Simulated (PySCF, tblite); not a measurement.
**C₂H₁₀ClGe₂N: geometry, infrared bands and NMR shifts**

Wanted: the infrared bands and NMR shifts of C₂H₁₀ClGe₂N (`C[NH][GeH2][Ge@@H]([CH3])[Cl]`), by calculation.

Computed with tblite 0.8.0 and PySCF 2.14.0, with density-fitted response routines of our own, on a single molecule in the gas phase. Atoms count from 0, in the outputs and in this text.

**1. The molecule as given**

16 atoms, charge 0, multiplicity 1; geometry from: force field or distance geometry start.

Bonds of the start (Å): C0–N1 1.46, N1–Ge2 1.86, Ge2–Ge3 2.40, Ge3–C4 1.94, Ge3–Cl5 2.16, C0–H6 1.11, C0–H7 1.10, C0–H8 1.12, N1–H9 1.04, Ge2–H10 1.56, Ge2–H11 1.54, Ge3–H12 1.54, C4–H13 1.11, C4–H14 1.13, C4–H15 1.12.

**2. Relaxing the molecule with GFN2-xTB**

Job settings and geometry (Å):

```
{"job": {"kind": "relax", "xc": "GFN2-xTB", "basis": "xTB"}, "charge": 0, "multiplicity": 1}
C      2.809300     0.016800     0.657900
N      1.928100    -0.152200    -0.499600
Ge     0.368000    -1.060300    -0.071900
Ge    -1.444100     0.455100    -0.483800
C     -2.910600     0.239600     0.771400
Cl    -0.637800     2.454400    -0.284400
H      3.807000    -0.351600     0.334900
H      2.457300    -0.512900     1.558400
H      2.951900     1.096500     0.914700
H      1.759200     0.738400    -0.999900
H      0.212900    -2.227300    -1.100400
H      0.364000    -1.640600     1.354200
H     -1.982900     0.277500    -1.915100
H     -3.223400    -0.824800     0.854000
H     -3.769400     0.855100     0.375900
H     -2.697100     0.645200     1.789900
```

Run with:

```bash
OMP_NUM_THREADS=1 python probes_run.py task.json out
```

One launch serves the whole session: the jobs run in the order shown.

**Question.** This job is followed by: GFN2-xTB harmonic vibrations, gas phase; GIAO PBE0/pcSseg-1 NMR shielding, non-relativistic, gas phase. What will the session give for the following? strongest single infrared mode (GFN2-xTB); zero-point energy (GFN2-xTB); 13C shifts against TMS (PBE0/pcSseg-1); 1H shifts against TMS (PBE0/pcSseg-1, means over atoms taken as alike); 15N shifts against NH3 (PBE0/pcSseg-1); 73Ge shifts against GeMe4 (PBE0/pcSseg-1); 35Cl shifts against HCl (PBE0/pcSseg-1); surface potential, least and greatest.

**Answer**, as computed:

```
                                                              quantity                                    value
                             strongest single infrared mode (GFN2-xTB)                    1936 cm⁻¹, 584 km/mol
                                          zero-point energy (GFN2-xTB)                            69.5 kcal/mol
                                13C shifts against TMS (PBE0/pcSseg-1)                            37.4, 7.0 ppm
1H shifts against TMS (PBE0/pcSseg-1, means over atoms taken as alike)  5.87, 4.77, 4.71, 2.96, 0.79, -0.05 ppm
                                15N shifts against NH3 (PBE0/pcSseg-1)                                 18.8 ppm
                             73Ge shifts against GeMe4 (PBE0/pcSseg-1)                             -4, -121 ppm
                               35Cl shifts against HCl (PBE0/pcSseg-1)                                  -67 ppm
                                 surface potential, least and greatest                       -1.11 V and 1.45 V
```

The optimisation took 132 steps and gained 0.500 eV; among the close pairs (by a distance rule), Ge2–Ge3 changed most, from 2.398 to 2.456 Å. No mode is imaginary among the 42: a minimum at this level. The strongest single mode, at 1936 cm⁻¹, moves mainly H10 and H11. Unscaled tight-binding wavenumbers are off by several per cent, some by more. Its intensities can rank the bands wrongly. At PBE0/pcSseg-1: Shielding is most anisotropic at Ge2 (span 350 ppm, paramagnetic term -1304 ppm). By nearest atom (PBE0/pcSseg-1), the HOMO sits on N1 52 %; Ge3 10 % and the LUMO on Ge3 25 %; Ge2 16 %. Spin-orbit coupling is left out, which matters for shieldings and couplings at and beside the heavy atoms.

Wall time with 16 atoms in the input: PBE0/pcSseg-1 NMR shielding in PySCF, 99 s, on one thread of Arm Neoverse N1. The hosts were shared, so the times are rough.
